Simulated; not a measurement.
# Li3TaH8: one candidate of a structure search, part 2 of 3

The task: take a trial cell of Li3TaH8 to zero force and stress.

DFT PBE, scalar-relativistic, plane waves, PAW. Earlier steps stand in the parts before.

**4. Final relaxation**

The end of the coarse run is made exact in the group found at a tolerance of 0.06 Å and reduced to its primitive cell.

Input file input.yaml:

```yaml
crystal:
  lattice:
    - [6.1531873052, 0.0, 0.0]
    - [-3.0765936526, 5.3288165205, 0.0]
    - [0.0, 0.0, 2.7460123297]
  atoms:
    - { symbol: Li, position: [0.5, 0.5, 0.0] }
    - { symbol: Li, position: [0.5, 0.0, 0.0] }
    - { symbol: Li, position: [0.0, 0.5, 0.0] }
    - { symbol: Ta, position: [0.0, 0.0, 0.0] }
    - { symbol: H, position: [0.7242491318, 0.8621245659, 0.5] }
    - { symbol: H, position: [0.6666666667, 0.3333333333, 0.5] }
    - { symbol: H, position: [0.1378754341, 0.8621245659, 0.5] }
    - { symbol: H, position: [0.1378754341, 0.2757508682, 0.5] }
    - { symbol: H, position: [0.8621245659, 0.7242491318, 0.5] }
    - { symbol: H, position: [0.8621245659, 0.1378754341, 0.5] }
    - { symbol: H, position: [0.3333333333, 0.6666666667, 0.5] }
    - { symbol: H, position: [0.2757508682, 0.1378754341, 0.5] }
basis:
  ecutwfc: 420
kpoints:
  mp_grid: { grid: [9, 9, 14] }
hamiltonian:
  xc: pbe
scf:
  occupations: { method: gaussian, width: 0.01 }
output:
  forces: true
  stress: true
  eigenvalues: true
  write_density: true
  write_potential: true
  elf: true
  volumetric_format: npy
relax:
  adjacent_minimum: "off"
  f_tol: 0.01
  max_steps: 80
  cell: { stress_tol: 0.05 }
```

Command:

```
dft run input.yaml --threads 1 --pin off --max-ram 2048MiB --backend cpu --events-out ev --progress --plain --runs-dir out
```

The program printed:

```text
Warning: RAYON_NUM_THREADS=1 ignored (pool sized by the plan → 1); use --threads N
Engine: dft, x86_64-unknown-linux-gnu
Pseudopotentials: kind: paw
Pseudopotential: Li, paw, valence charge 3, recommended cutoff 420 eV (normal), Li.paw
Pseudopotential: Ta, paw, valence charge 13, recommended cutoff 420 eV (normal), Ta.paw
Pseudopotential: H, paw, valence charge 1, recommended cutoff 420 eV (normal), H.paw
Functional definition: PBE
  parameter kappa = 0.804
  parameter beta = 0.06672455060314922
  exchange = pbe_x(kappa = kappa, mu = beta*pi^2/3)
  correlation = pbe_c(beta = beta)
Crystal: 12 atoms, lattice volume = 90.040 Å³
Basis set: ecut = 420 eV, 1791 PW (Γ), exchange–correlation on 90×90×40 points (8 copies of the dense FFT grid, shifted against one another)
Bands: 27, of which v1, the nominal top of the filled ones, is band 15 counted from 1 (14 counted from 0)
Symmetry: 24 space group operations
Space group: P6/mmm (ITA 191), of the structure as read, at distance tolerance 4.5e-5 Å
k-points: 96 of 1134
Non-local potential: Li, projectors of the file, l = 0: 3, l = 1: 2, l = 2: 1
Non-local potential: Ta, projectors of the file, l = 0: 3, l = 1: 2, l = 2: 2, l = 3: 1
Non-local potential: H, projectors of the file, l = 0: 2, l = 1: 1
PAW form: soft (Blöchl's): semilocal exchange-correlation on the pseudo side does not see the compensation charge
PAW one-centre angular grid: Li, 110 points (default); XC on 64 Gauss nodes
PAW one-centre angular grid: Ta, 590 points (default); XC on 64 Gauss nodes
PAW one-centre angular grid: H, 110 points (default); XC on 64 Gauss nodes
Initial density: superposition of atomic densities (neutral atoms: chi_scale 0, normalization atom), corrected by the library's trained network
Initial wavefunctions: pseudopotential atomic-orbital guess
Functional: x = pbe(κ = 0.804, μ = 0.2195149727645171), c = pbe(β = 0.06672455060314922)
SCF iter   1: F=—  HF=-10671.741675 eV  |F-HF|=—  |Δ(HF+E_count)|=         —  Δρ=1.56e-2  dr2=2.04e-1  ethr=1.77e-3  ⟨swp⟩=6.1  Hψ=12749  notcnv=0  defer=20
preconditioner: auto → none  [insulator: Δε(μ)=0.010 eV  Ē_g=9.827 eV  σ=0.010 eV  W_gap=0.50  n_scr=12 (ndim 8)  ℏωp=15.7 eV  f_vac=0.000  D(μ)=2.01/eV (n_scr^D=6)  ε∞_Penn≈3.5]
SCF iter   2: F=—  HF=-10671.707028 eV  |F-HF|=—  |Δ(HF+E_count)|=   3.46e-2  Δρ=7.31e-3  dr2=4.58e-2  ethr=6.80e-4  ⟨swp⟩=1.0  Hψ=3360  notcnv=0  defer=109
SCF iter   3: F=—  HF=-10671.698075 eV  |F-HF|=—  |Δ(HF+E_count)|=   8.95e-3  Δρ=1.18e-3  dr2=1.32e-3  ethr=1.53e-4  ⟨swp⟩=2.0  Hψ=2891  notcnv=0  defer=527
SCF iter   4: F=—  HF=-10671.697806 eV  |F-HF|=—  |Δ(HF+E_count)|=   2.70e-4  Δρ=2.97e-4  dr2=5.66e-5  ethr=4.40e-6  ⟨swp⟩=2.1  Hψ=3358  notcnv=0  defer=527
SCF iter   5: F=—  HF=-10671.697825 eV  |F-HF|=—  |Δ(HF+E_count)|=   1.97e-5  Δρ=3.47e-5  dr2=6.98e-7  ethr=1.89e-7  ⟨swp⟩=2.0  Hψ=2799  notcnv=0  defer=527
SCF iter   6: F=-10671.697826 eV  HF=-10671.697826 eV  |F-HF|=4.37e-9  |Δ(HF+E_count)|=   1.63e-7  Δρ=2.78e-6  dr2=4.03e-9  ethr=3.33e-10  ⟨swp⟩=12.1  Hψ=16917  notcnv=0
SCF 1 converged in 6 iterations: F = -10671.697826 eV  dr2 = 4.03e-9
relax step   1: F+E_penalty+E_count = -10671.69782554 eV  Δ(F+E_penalty+E_count) = +0.000e0 eV  max|allowed force component| = 2.525e-2 eV/Å  Δτ_max = 0.0000 Å  P = +0.068 GPa  Ω = 90.040 Å³  (6 SCF iters, dr2 threshold 1.00e-7 eV, accepted)
Crystal: 12 atoms, lattice volume = 91.537 Å³
Basis set: ecut = 420 eV, 1797 PW (Γ), exchange–correlation on 90×90×40 points (8 copies of the dense FFT grid, shifted against one another)
Initial density: handed on by an earlier stage of this run
Initial wavefunctions: those handed on with the density
iter 1 solved again at ethr=3.77e-5 eV; its pass at ethr=3.10e-3 eV (dr2=1.13e-2 eV) is discarded
SCF iter   1: F=—  HF=-10671.683050 eV  |F-HF|=—  |Δ(HF+E_count)|=         —  Δρ=2.70e-3  dr2=1.19e-2  ethr=3.77e-5  ⟨swp⟩=2.8  Hψ=13788  notcnv=0
preconditioner: auto → none  [insulator: Δε(μ)=0.013 eV  Ē_g=9.828 eV  σ=0.010 eV  W_gap=0.64  n_scr=12 (ndim 8)  ℏωp=15.5 eV  f_vac=0.000  D(μ)=1.57/eV (n_scr^D=6)  ε∞_Penn≈3.5]
SCF iter   2: F=—  HF=-10671.680033 eV  |F-HF|=—  |Δ(HF+E_count)|=   3.02e-3  Δρ=1.04e-3  dr2=1.17e-3  ethr=3.77e-5  ⟨swp⟩=2.2  Hψ=3874  notcnv=0
SCF iter   3: F=—  HF=-10671.679921 eV  |F-HF|=—  |Δ(HF+E_count)|=   1.12e-4  Δρ=2.44e-4  dr2=2.76e-5  ethr=3.91e-6  ⟨swp⟩=2.3  Hψ=4446  notcnv=0
iter 4 did not close the SCF: its close was put off for the readings that it lacked (scf_convergence_deferred on its scf_iter line)
SCF iter   4: F=-10671.679932 eV  HF=-10671.679932 eV  |F-HF|=4.26e-7  |Δ(HF+E_count)|=   1.08e-5  Δρ=2.60e-5  dr2=8.15e-7  ethr=9.20e-8  ⟨swp⟩=2.3  Hψ=3470  notcnv=0
iter 5 did not close the SCF: its close was put off for the readings that it lacked (scf_convergence_deferred on its scf_iter line)
SCF iter   5: F=-10671.679932 eV  HF=-10671.679932 eV  |F-HF|=2.07e-9  |Δ(HF+E_count)|=   8.78e-8  Δρ=3.12e-6  dr2=5.02e-9  ethr=2.72e-9  ⟨swp⟩=2.1  Hψ=3568  notcnv=0
SCF iter   6: F=-10671.679932 eV  HF=-10671.679932 eV  |F-HF|=1.91e-10  |Δ(HF+E_count)|=   3.44e-9  Δρ=6.30e-7  dr2=1.55e-10  ethr=1.67e-11  ⟨swp⟩=5.0  Hψ=11238  notcnv=0
SCF 2 converged in 6 iterations: F = -10671.679932 eV  dr2 = 1.55e-10
relax step   2: F+E_penalty+E_count = -10671.67993210 eV  Δ(F+E_penalty+E_count) = +1.789e-2 eV  max|allowed force component| = 1.662e-2 eV/Å  Δτ_max = 0.0121 Å  P = +0.529 GPa  Ω = 91.537 Å³  energy of the carried Pulay correction = -1.852e-3 eV  (6 SCF iters, dr2 threshold 1.20e-6 eV, rejected (line search))
Crystal: 12 atoms, lattice volume = 90.971 Å³
iter 1 solved again at ethr=1.74e-5 eV; its pass at ethr=3.10e-3 eV (dr2=5.23e-3 eV) is discarded
SCF iter   1: F=—  HF=-10671.705148 eV  |F-HF|=—  |Δ(HF+E_count)|=         —  Δρ=1.75e-3  dr2=4.57e-3  ethr=1.74e-5  ⟨swp⟩=3.0  Hψ=13813  notcnv=0
preconditioner: auto → none  [insulator: Δε(μ)=0.017 eV  Ē_g=9.835 eV  σ=0.010 eV  W_gap=0.77  n_scr=12 (ndim 8)  ℏωp=15.6 eV  f_vac=0.000  D(μ)=1.17/eV (n_scr^D=6)  ε∞_Penn≈3.5]
SCF iter   2: F=—  HF=-10671.703889 eV  |F-HF|=—  |Δ(HF+E_count)|=   1.26e-3  Δρ=6.26e-4  dr2=3.48e-4  ethr=1.52e-5  ⟨swp⟩=2.7  Hψ=4422  notcnv=0
SCF iter   3: F=—  HF=-10671.703853 eV  |F-HF|=—  |Δ(HF+E_count)|=   3.56e-5  Δρ=1.64e-4  dr2=1.11e-5  ethr=1.16e-6  ⟨swp⟩=2.2  Hψ=3574  notcnv=0
SCF iter   4: F=—  HF=-10671.703865 eV  |F-HF|=—  |Δ(HF+E_count)|=   1.19e-5  Δρ=1.13e-5  dr2=5.67e-8  ethr=3.70e-8  ⟨swp⟩=2.1  Hψ=3424  notcnv=0
SCF iter   5: F=—  HF=-10671.703864 eV  |F-HF|=—  |Δ(HF+E_count)|=   1.18e-6  Δρ=1.36e-6  dr2=6.85e-10  ethr=1.89e-10  ⟨swp⟩=2.6  Hψ=3552  notcnv=0
SCF iter   6: F=-10671.703864 eV  HF=-10671.703864 eV  |F-HF|=5.46e-12  |Δ(HF+E_count)|=  7.97e-10  Δρ=1.09e-7  dr2=1.37e-11  ethr=1.00e-12  ⟨swp⟩=6.0  Hψ=9175  notcnv=0
SCF 3 converged in 6 iterations: F = -10671.703864 eV  dr2 = 1.37e-11
relax step   3: F+E_penalty+E_count = -10671.70386383 eV  Δ(F+E_penalty+E_count) = -6.038e-3 eV  max|allowed force component| = 2.854e-3 eV/Å  Δτ_max = 0.0104 Å  P = +0.103 GPa  Ω = 90.971 Å³  energy of the carried Pulay correction = -1.156e-3 eV  (6 SCF iters, accepted)
[... 13 lines left out ...]
relax step   4: F+E_penalty+E_count = -10671.70373912 eV  Δ(F+E_penalty+E_count) = +1.247e-4 eV  max|allowed force component| = 1.814e-3 eV/Å  Δτ_max = 0.0014 Å  P = +0.029 GPa  Ω = 91.136 Å³  energy of the carried Pulay correction = -1.359e-3 eV  (6 SCF iters, accepted)
[... 12 lines left out ...]
relax step   5: F+E_penalty+E_count = -10671.70367229 eV  Δ(F+E_penalty+E_count) = +6.682e-5 eV  max|allowed force component| = 2.624e-3 eV/Å  Δτ_max = 0.0012 Å  P = +0.021 GPa  Ω = 91.197 Å³  energy of the carried Pulay correction = -1.434e-3 eV  (6 SCF iters, accepted)
Initial wavefunctions: pseudopotential atomic-orbital guess (no wavefunctions were taken with the density)
iter 1 solved again at ethr=1.31e-7 eV; its pass at ethr=3.10e-3 eV (dr2=3.92e-5 eV) is discarded
SCF iter   1: F=—  HF=-10671.704948 eV  |F-HF|=—  |Δ(HF+E_count)|=         —  Δρ=1.73e-4  dr2=8.08e-7  ethr=1.31e-7  ⟨swp⟩=3.0  Hψ=19130  notcnv=0
SCF iter   2: F=—  HF=-10671.705170 eV  |F-HF|=—  |Δ(HF+E_count)|=   2.22e-4  Δρ=8.63e-5  dr2=1.98e-7  ethr=2.69e-9  ⟨swp⟩=2.0  Hψ=3296  notcnv=0
SCF iter   3: F=—  HF=-10671.705241 eV  |F-HF|=—  |Δ(HF+E_count)|=   7.07e-5  Δρ=2.66e-6  dr2=9.07e-10  ethr=6.59e-10  ⟨swp⟩=2.0  Hψ=3358  notcnv=0
iter 4 did not close the SCF: its close was put off for the readings that it lacked (scf_convergence_deferred on its scf_iter line)
SCF iter   4: F=-10671.705241 eV  HF=-10671.705241 eV  |F-HF|=8.00e-11  |Δ(HF+E_count)|=   5.53e-8  Δρ=2.77e-7  dr2=1.77e-11  ethr=3.02e-12  ⟨swp⟩=2.1  Hψ=3528  notcnv=0
iter 5 did not close the SCF: its close was put off for the readings that it lacked (scf_convergence_deferred on its scf_iter line)
SCF iter   5: F=-10671.705241 eV  HF=-10671.705241 eV  |F-HF|=1.64e-11  |Δ(HF+E_count)|=  7.82e-11  Δρ=5.96e-8  dr2=6.90e-13  ethr=1.00e-12  ⟨swp⟩=1.0  Hψ=2592  notcnv=0
iter 6 did not close the SCF: its close was put off for the readings that it lacked (scf_convergence_deferred on its scf_iter line)
SCF iter   6: F=-10671.705241 eV  HF=-10671.705241 eV  |F-HF|=5.46e-12  |Δ(HF+E_count)|=  1.09e-11  Δρ=8.39e-9  dr2=2.24e-14  ethr=1.00e-12  ⟨swp⟩=1.0  Hψ=2592  notcnv=0
iter 7 did not close the SCF: its close was put off for the readings that it lacked (scf_convergence_deferred on its scf_iter line)
SCF iter   7: F=-10671.705241 eV  HF=-10671.705241 eV  |F-HF|=0.00e0  |Δ(HF+E_count)|=  3.64e-12  Δρ=1.03e-9  dr2=9.51e-16  ethr=1.00e-12  ⟨swp⟩=1.0  Hψ=2592  notcnv=0
SCF iter   8: F=-10671.705241 eV  HF=-10671.705241 eV  |F-HF|=9.09e-12  |Δ(HF+E_count)|=    0.00e0  Δρ=1.67e-10  dr2=2.31e-17  ethr=1.00e-12  ⟨swp⟩=2.0  Hψ=6195  notcnv=0
SCF 6 converged in 8 iterations: F = -10671.705241 eV  dr2 = 2.31e-17
relax step   6: F+E_penalty+E_count = -10671.70524083 eV  Δ(F+E_penalty+E_count) = -1.569e-3 eV  max|allowed force component| = 2.532e-3 eV/Å  Δτ_max = 0.0000 Å  P = +0.035 GPa  Ω = 91.197 Å³  stress off target by 4.62e-2 GPa  SCF on the basis re-selected at this cell (its energy is not comparable with the rows above)  (8 SCF iters)
basis re-selected at this cell: Δ(F+E_penalty+E_count) = -1.569e-3 eV, ΔP = +0.014 GPa vs the last step (what re-selecting the basis moved, of the pressure what is left beyond the Pulay correction that the steps carried, after the strain that the cell walked since its last selection, with what the two solves' SCF thresholds leave and, on support functions, any second-order correction that the steps lacked; it is no measure of the basis error at this ecutwfc). This SCF's stress stands 4.62e-2 GPa from its target on what of the cell is left free (relax.cell.stress_tol is 5.00e-2 GPa) and its largest allowed force component is 2.53e-3 eV/Å (relax.f_tol is 1.00e-2 eV/Å): within both
SCF converged after 8 iterations
Free energy (F): -10671.705241 eV
Harris-Foulkes:  -10671.705241 eV  (|F-HF|=9.09e-12)
Internal energy: -10671.705179 eV  (E = F + TS)
E sigma→0 (E₀):  -10671.705210 eV
Entropy (-TS):   -0.000062 eV (-0.005 meV/atom)
Fermi energy:    5.890352 eV
--- Per-component energies (eV) ---
  E_band       = -530.612842
  E_kinetic    = 539.346350
  E_local      = -1815.086590  (includes V_loc(G=0)·N_el)
  E_nonlocal   = -73.334448
  E_hartree    = 657.418468
  E_xc         = -323.104506
  E_vxc        = -339.532213  (∫ρ·V_xc dr)
  E_paw        = -8464.046991  (= ΣΔE_a)
  E_vpaw       = -156.834323  (= ΣTr[D̂ρ^β])
  E_aug_tail   = -0.008554  (compensation charges beyond the density's cutoff)
  E_ewald      = -1192.888908
  E_smearing   = -0.000062  (= −TS)
  E_closure    = 0.000000  (closes the sum)
  Σ components = -10671.705241   (vs F -10671.705241, Δ=0.00e0)
--- Forces (eV/Å), atoms counted from 1 ---
  atom   1  Li    -0.00000000     0.00000000     0.00000000
  atom   2  Li    -0.00000000    -0.00000000     0.00000000
  atom   3  Li     0.00000000    -0.00000000     0.00000000
  atom   4  Ta     0.00000000     0.00000000     0.00000000
  atom   5  H     -0.00219308    -0.00126618     0.00000000
  atom   6  H      0.00000000     0.00000000     0.00000000
  atom   7  H      0.00219308    -0.00126618     0.00000000
  atom   8  H      0.00000000     0.00253235     0.00000000
  atom   9  H     -0.00000000    -0.00253235     0.00000000
  atom  10  H     -0.00219308     0.00126618     0.00000000
  atom  11  H      0.00000000    -0.00000000     0.00000000
  atom  12  H      0.00219308     0.00126618     0.00000000
  max |Σ_I F_I| component: 0.00e0 eV/Å
--- Stress (GPa, compression-positive) ---
        0.046192       0.000000       0.000000
        0.000000       0.046192       0.000000
        0.000000       0.000000       0.011443
  P = ⅓ Tr σ = 0.0346 GPa (0.346 kbar)
--- Band table (eV; the first three rows and the last of 96) ---
  k-point 0: bands = ["-62.2428", "-41.0890", "-41.0808", "-41.0808", "-28.9329", "-28.9329", "-28.2253", "-5.6167", "-1.2943", "-1.2943", "0.8409", "0.9269", "0.9750", "0.9750", "4.2706", "8.5360", "8.5360", "9.4838", "9.4838", "10.0067", "11.3344", "11.3344", "11.6686", "13.8370", "13.8370", "14.5444", "15.5843"]
  k-point 1: bands = ["-62.2382", "-41.0880", "-41.0798", "-41.0798", "-28.9237", "-28.9237", "-28.2969", "-5.4746", "-1.3368", "-1.3368", "0.9705", "1.0150", "1.0634", "1.0634", "4.4044", "8.1813", "8.1813", "9.4628", "9.4628", "10.0642", "11.7685", "11.8499", "11.8499", "13.6815", "13.6815", "14.0555", "15.1019"]
  k-point 2: bands = ["-62.2253", "-41.0851", "-41.0771", "-41.0771", "-28.8979", "-28.8979", "-28.4936", "-5.0731", "-1.4653", "-1.4653", "1.2766", "1.3274", "1.3274", "1.3364", "4.7874", "7.6049", "7.6049", "9.3701", "9.3701", "10.2307", "12.0678", "12.3058", "12.8904", "12.8904", "13.2184", "13.2184", "14.7640"]
  k-point 95: bands = ["-62.1491", "-41.0647", "-41.0647", "-41.0611", "-29.5470", "-28.7432", "-28.7432", "-2.6268", "-2.6268", "-1.7864", "2.8775", "2.8775", "4.2189", "5.8375", "5.8375", "6.1249", "6.1249", "7.6814", "7.6814", "9.1218", "9.6201", "10.2234", "10.2234", "11.2478", "11.2478", "13.6114", "14.6003"]
--- Relaxed structure (5 steps of the walk, 4 accepted, 1 SCFs on fresh bases) ---
  F+E_penalty+E_count = -10671.70524083 eV   max|allowed force component| = 2.532e-3 eV/Å   (the final SCF, on the basis selected at the relaxed cell)
  cell:  # Å, volume = 91.1966 Å³
    - [6.206566512523749, -5.508350774003708e-36, 0.0]
    - [-3.1032832562618746, 5.375044270123356, 0.0]
    - [0.0, 0.0, 2.733665711197251]
  atoms:
    - { symbol: Li, position: [0.5, 0.5, 0.0] }
    - { symbol: Li, position: [0.5000000000000001, 1.505908126261599e-36, 0.0] }
    - { symbol: Li, position: [-5.551115123125783e-17, 0.5, 0.0] }
    - { symbol: Ta, position: [-2.3493562359658113e-20, 1.2423742041658195e-35, 0.0] }
    - { symbol: H, position: [0.7266785070740478, 0.863339253537024, 0.5] }
    - { symbol: H, position: [0.6666666666666667, 0.33333333333333337, 0.5] }
    - { symbol: H, position: [0.1366607464629762, 0.863339253537024, 0.5] }
    - { symbol: H, position: [0.13666074646297618, 0.27332149292595237, 0.5] }
    - { symbol: H, position: [0.8633392535370239, 0.7266785070740477, 0.5] }
    - { symbol: H, position: [0.8633392535370239, 0.13666074646297618, 0.5] }
    - { symbol: H, position: [0.33333333333333337, 0.6666666666666669, 0.5] }
    - { symbol: H, position: [0.27332149292595237, 0.13666074646297618, 0.5] }
```

Wall time 34 s (1 thread of AMD EPYC 9R45 (Zen 5), shared host); peak memory 0.55 GiB.

Relaxation path:

| step | E - E(step 1) (eV/cell) | largest force component (eV/Å) | pressure (GPa) | volume (Å³) |
| --- | --- | --- | --- | --- |
| 1 | 0.0000 | 0.0252 | 0.07 | 90.04 |
| 2 | 0.0179 | 0.0166 | 0.53 | 91.54 |
| 3 | -0.0060 | 0.0029 | 0.10 | 90.97 |
| 4 | -0.0059 | 0.0018 | 0.03 | 91.14 |
| 5 | -0.0058 | 0.0026 | 0.02 | 91.20 |
| 6 | -0.0074 | 0.0025 | 0.03 | 91.20 |

Step 1 is the start. Step 6 repeats the geometry before it on a plane-wave basis chosen anew for that cell, so its energy need not be comparable with the rows above. Step 2 was tried and not accepted.

|  | before | after | change |
| --- | --- | --- | --- |
| a (Å) | 6.153 | 6.207 | +0.9 % |
| b (Å) | 6.153 | 6.207 | +0.9 % |
| c (Å) | 2.746 | 2.734 | -0.4 % |
| volume (Å³/atom) | 7.50 | 7.60 | +1.3 % |
| shortest distance (Å) | 1.469 | 1.469 | 0.0 % |
| space group (0.01 Å) | P6/mmm | P6/mmm | same |

Forces and stress were held to the start's 24 operations: a distortion of lower symmetry was not tested.

Density in a lattice plane of the grid's cell (edges 6.21 and 6.21 Å, at 0.000 of the third edge), which holds Li and Ta.

Values in e/Å³, 12 rows by 12 columns:
```
3.95 1.24 0.22 0.09 0.06 0.87 1.16 0.07 0.10 0.21 1.16 3.97
0.63 0.22 0.11 0.06 0.05 0.06 0.05 0.06 0.11 0.21 0.59 1.16
0.15 0.09 0.06 0.05 0.06 0.06 0.05 0.06 0.09 0.15 0.21 0.21
0.07 0.06 0.05 0.06 0.07 0.06 0.05 0.06 0.07 0.09 0.11 0.10
1.16 0.87 0.06 0.06 0.06 0.07 1.16 0.87 0.06 0.06 0.06 0.07
9.44 1.16 0.05 0.05 0.05 1.16 9.44 1.16 0.05 0.05 0.05 1.16
1.16 0.07 0.06 0.06 0.06 0.87 1.16 0.07 0.06 0.06 0.06 0.87
0.07 0.10 0.11 0.09 0.07 0.06 0.05 0.06 0.07 0.06 0.05 0.06
0.15 0.21 0.21 0.15 0.09 0.06 0.05 0.06 0.06 0.05 0.06 0.09
0.63 1.16 0.59 0.21 0.11 0.06 0.05 0.06 0.05 0.06 0.11 0.22
3.95 3.97 1.16 0.21 0.10 0.07 1.16 0.87 0.06 0.09 0.22 1.24
3.08 3.95 0.63 0.15 0.07 1.16 9.44 1.16 0.07 0.15 0.63 3.95
```
Columns run along the first of these edges and rows up along the second, over one cell in 12 and 12 even steps from the bottom left corner. Atoms in the plane (fractional): Li at (0.50, 0.50), Li at (0.50, 0.00), Li at (1.00, 0.50), Ta at (1.00, 0.00).

ELF in the same plane.

Ten even steps from ' ' (0.00) to '@' (1.00):
```
--****==------::    ##@@@@++    ::------++##**--
##**==------::..    --==::    ..--------++######
++--------::..              ..::--------==++****
--------::..                ..::----------------
------::..    ..........    ..::----------------
::....      ............      ....::------------
            ..........            ..::::::::::..
::==--      ........    ::==::      ........    
@@@@##      ....    ..++@@@@##              ..++
@@@@++              ++@@@@@@++              ++@@
@@++..              ##@@@@++..    ....      ##@@
::    ........      ::==::    ........      --==
  ..::::::::::..            ..........          
::------------::....      ............      ....
------------------::..    ..........    ..::----
------------------::..                ..::------
++****++==--------::..              ..::--------
########++--------..    ::==--    ..::------==**
----**##++------::    ++@@@@##    ::------==****
  ::****--------..  ++@@@@@@++  ..--------****::
```
Columns run along the first of these edges and rows up along the second, over one cell in 24 and 20 even steps from the bottom left corner. Atoms in the plane (fractional): Li at (0.50, 0.50), Li at (0.50, 0.00), Li at (1.00, 0.50), Ta at (1.00, 0.00).

Both are smooth fields of the valence electrons: close to the nuclei they are not physical.

Maxima of ELF outside the ion cores: 1.00 at H.

(Part 2 of 3 ends here.)
